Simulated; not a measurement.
# BaMn2Sb2: the cost of one run

Computed with an electronic-structure code (DFT PBE, scalar-relativistic, plane waves, PAW, unless a step's input says otherwise).

### Step 1. Starting point

The structure is tetragonal, space group I4/mmm (No. 139). The conventional cell has a = 4.504 Å, b = 4.504 Å, c = 13.144 Å, α = 90.00°, β = 90.00°, γ = 90.00°. Ba (site symmetry 4/mmm) has 8 Sb at 3.65 Å and 8 Mn at 3.98 Å as nearest neighbours. Mn (site symmetry -4m2) has 4 Sb at 2.70 Å as nearest neighbours. Around Sb (site symmetry 4mm) lie 4 Mn at 2.70 Å.

Coordinates:

```cif
data_structure
_symmetry_space_group_name_H-M 'P 1'
_symmetry_Int_Tables_number 1
_cell_length_a 7.3031
_cell_length_b 7.3031
_cell_length_c 7.3031
_cell_angle_alpha 144.079
_cell_angle_beta 144.079
_cell_angle_gamma 51.709
_cell_volume 133.32
loop_
_atom_site_label
_atom_site_type_symbol
_atom_site_fract_x
_atom_site_fract_y
_atom_site_fract_z
_atom_site_occupancy
Ba1 Ba 0.00000 0.00000 0.00000 1
Mn1 Mn 0.75000 0.25000 0.50000 1
Mn2 Mn 0.25000 0.75000 0.50000 1
Sb1 Sb 0.63605 0.63605 0.00000 1
Sb2 Sb 0.36395 0.36395 0.00000 1
```

An earlier run at PBE left this cell at 26.664 Å³/atom and 0.00 GPa (12×12×12 mesh).

### Step 2. Antiferromagnetic, in the primitive chemical cell

Contents of input.yaml:

```yaml
crystal:
  lattice:
    - [-2.251977857, 2.251977857, 6.5720499706]
    - [2.251977857, -2.251977857, 6.5720499706]
    - [2.251977857, 2.251977857, -6.5720499706]
  atoms:
    - { symbol: Ba, position: [0.0, 0.0, 0.0] }
    - { symbol: Mn, position: [0.75, 0.25, 0.5], spin: 3.5 }
    - { symbol: Mn, position: [0.25, 0.75, 0.5], spin: -3.5 }
    - { symbol: Sb, position: [0.6360477747, 0.6360477747, 0.0] }
    - { symbol: Sb, position: [0.3639522253, 0.3639522253, 0.0] }
basis:
  ecutwfc: 420
  ecutrho_ratio: 4
kpoints:
  mp_grid: { grid: [12, 12, 12] }
hamiltonian:
  xc: pbe
scf:
  occupations: { method: gaussian, width: 0.05 }
  lower_state_search: "off"
output:
  forces: true
  stress: true
  eigenvalues: true
  populations: true
magnetization:
  spin_polarized: true
```

Run with:

```bash
> dft run input.yaml --threads 4 --pin off --max-ram 10240MiB --backend cpu --events-out ev --progress --plain --runs-dir out
```

**Question.** How long does this run take on 4 threads of Intel Xeon Platinum 8259CL at 2.50GHz (Skylake/Cascade Lake), shared host, and how much memory does it need?

About 86 s, with a peak of 1.6 GiB.
